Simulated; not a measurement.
Debugging a ladder of basis sets of BH3Se, SMILES B[SeH] (Python API).

`bh3se.xyz`
```text
5

B    -0.14990   -0.64590    0.18560
Se    0.89000    1.06180    0.45450
H    -1.31540   -0.67940    0.62130
H     0.31630   -1.48520   -0.46220
H     0.30890    1.67520   -0.84070
```

Notebook, run cell by cell (the value of a cell's last expression is shown):

```python
import dft as az
```

```python
bh3se = az.Crystal.molecule_from_extxyz('bh3se.xyz')
```

```python
calculation = bh3se.calculation().functional('HF')
```

```python
energies = {}
for basis in ['cc-pVDZ', 'cc-pVTZ']:
    summary = calculation.basis(gaussian=basis).run().report
    size = summary['n_frozen'] + summary['n_occupied'][0] + summary['n_virtual'][0]
    energies[basis] = (summary['reference_energy_ev'] / 27.211386246, summary['energy'] / 27.211386246)
    print(f'{basis:14s} {size:4d} orbitals  reference {energies[basis][0]:14.6f} Ha  total {energies[basis][1]:14.6f} Ha')
```

    Traceback (most recent call last):
      File "<cell 4>", line 5, in <module>
        energies[basis] = (summary['reference_energy_ev'] / 27.211386246, summary['energy'] / 27.211386246)
                                                                          ~~~~~~~^^^^^^^^^^
    KeyError: 'energy'

What is wrong, and how is it mended?

The fault: the report has no such key (the free energy stands under free_energy_ev). The correction:

```diff
--- before
+++ after
@@
     size = summary['n_frozen'] + summary['n_occupied'][0] + summary['n_virtual'][0]
-    energies[basis] = (summary['reference_energy_ev'] / 27.211386246, summary['energy'] / 27.211386246)
+    energies[basis] = (summary['reference_energy_ev'] / 27.211386246, summary['free_energy_ev'] / 27.211386246)
     print(f'{basis:14s} {size:4d} orbitals  reference {energies[basis][0]:14.6f} Ha  total {energies[basis][1]:14.6f} Ha')
```

Notebook, run cell by cell (the value of a cell's last expression is shown):

(earlier cells as before)

**Cell 4**
```python
energies = {}
for basis in ['cc-pVDZ', 'cc-pVTZ']:
    summary = calculation.basis(gaussian=basis).run().report
    size = summary['n_frozen'] + summary['n_occupied'][0] + summary['n_virtual'][0]
    energies[basis] = (summary['reference_energy_ev'] / 27.211386246, summary['free_energy_ev'] / 27.211386246)
    print(f'{basis:14s} {size:4d} orbitals  reference {energies[basis][0]:14.6f} Ha  total {energies[basis][1]:14.6f} Ha')
```
Output:
```text
cc-pVDZ          56 orbitals  reference   -2426.218244 Ha  total   -2426.218244 Ha
cc-pVTZ         115 orbitals  reference   -2426.301692 Ha  total   -2426.301692 Ha
```

**Cell 5**
```python
last = energies['cc-pVTZ'][1]
for basis, (_, total) in energies.items():
    print(f'{basis:14s} lies {27.211386 * (total - last):9.4f} eV above cc-pVTZ')
```
Output:
```text
cc-pVDZ        lies    2.2707 eV above cc-pVTZ
cc-pVTZ        lies    0.0000 eV above cc-pVTZ
```

Notes:
- The drop along the ladder measures the basis error, and is no property of the molecule.
- The geometry is a force-field or estimated start, not a minimum of this method, and the last set is no limit. Much of the fall in a total is atomic energy, which cancels in bond and reaction energies.
- Timing: 3.2 s on 1 thread of Intel(R) Xeon(R) Platinum 8259CL CPU @ 2.50GHz (Skylake/Cascade Lake) (shared host), peak memory 0.24 GiB.
